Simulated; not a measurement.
# Ta2CoO6: the cost of one run

Computed with an electronic-structure code (DFT r²SCAN, scalar-relativistic, plane waves, PAW (the target; the first runs use scalar-relativistic PBE), unless a step's input says otherwise).

### Step 1. The structure to begin with

Symmetry: P4_2/mnm, No. 136, tetragonal system. Conventional cell: a = 4.736 Å, b = 4.736 Å, c = 9.171 Å, α = 90.00°, β = 90.00°, γ = 90.00°. Around Ta (site symmetry 2mm) lie 6 O at 1.97 to 2.01 Å. Around Co (site symmetry mmm) lie 6 O at 2.08 to 2.10 Å. Around O (site symmetry m2m) lie 2 Ta at 2.01 Å and 1 Co at 2.08 Å. O (site symmetry m) is surrounded by 2 Ta at 1.97 to 1.99 Å and 1 Co at 2.10 Å.

As a file:

```cif
data_structure
_symmetry_space_group_name_H-M 'P4_2/mnm'
_symmetry_Int_Tables_number 136
_cell_length_a 4.7358
_cell_length_b 4.7358
_cell_length_c 9.1708
_cell_angle_alpha 90.000
_cell_angle_beta 90.000
_cell_angle_gamma 90.000
_cell_volume 205.68
loop_
_atom_site_label
_atom_site_type_symbol
_atom_site_symmetry_multiplicity
_atom_site_Wyckoff_symbol
_atom_site_fract_x
_atom_site_fract_y
_atom_site_fract_z
_atom_site_occupancy
Ta1 Ta 4 e 0.00000 0.00000 0.33040 1
Co1 Co 2 a 0.00000 0.00000 0.00000 1
O1 O 4 f 0.31090 0.31090 0.00000 1
O2 O 8 j 0.29670 0.29670 0.32550 1
```

Starting moments: Co 3.00 μB.

### Step 2. Full relaxation (PBE, 4×4×2 mesh)

The input, input.yaml:

```yaml
crystal:
  lattice:
    - [4.7358, 0.0, 0.0]
    - [0.0, 4.7358, 0.0]
    - [0.0, 0.0, 9.1708]
  atoms:
    - { symbol: Ta, position: [0.0, 0.0, 0.3304] }
    - { symbol: Ta, position: [0.5, 0.5, 0.8304] }
    - { symbol: Ta, position: [0.5, 0.5, 0.1696] }
    - { symbol: Ta, position: [0.0, 0.0, 0.6696] }
    - { symbol: Co, position: [0.0, 0.0, 0.0], spin: 3.0 }
    - { symbol: Co, position: [0.5, 0.5, 0.5], spin: 3.0 }
    - { symbol: O, position: [0.3109, 0.3109, 0.0] }
    - { symbol: O, position: [0.1891, 0.8109, 0.5] }
    - { symbol: O, position: [0.6891, 0.6891, 0.0] }
    - { symbol: O, position: [0.8109, 0.1891, 0.5] }
    - { symbol: O, position: [0.2967, 0.2967, 0.3255] }
    - { symbol: O, position: [0.2033, 0.7967, 0.8255] }
    - { symbol: O, position: [0.7033, 0.7033, 0.3255] }
    - { symbol: O, position: [0.7967, 0.2033, 0.8255] }
    - { symbol: O, position: [0.7967, 0.2033, 0.1745] }
    - { symbol: O, position: [0.7033, 0.7033, 0.6745] }
    - { symbol: O, position: [0.2033, 0.7967, 0.1745] }
    - { symbol: O, position: [0.2967, 0.2967, 0.6745] }
basis:
  ecutwfc: 420
  ecutrho_ratio: 4
kpoints:
  mp_grid: { grid: [4, 4, 2] }
hamiltonian:
  xc: pbe
scf:
  occupations: { method: gaussian, width: 0.05 }
output:
  forces: true
  stress: true
  eigenvalues: true
  populations: true
magnetization:
  spin_polarized: true
relax:
  f_tol: 0.03
  max_steps: 60
  cell: { stress_tol: 0.3 }
```

Launch:

```console
$ dft run input.yaml --threads 8 --pin off --max-ram 22528MiB --backend cpu --events-out ev --progress --plain --runs-dir out
```

What time and memory should one allow on 8 threads of Intel Xeon Platinum 8259CL at 2.50GHz (Skylake/Cascade Lake), shared host?

About 50 s, with a peak of 1.5 GiB.
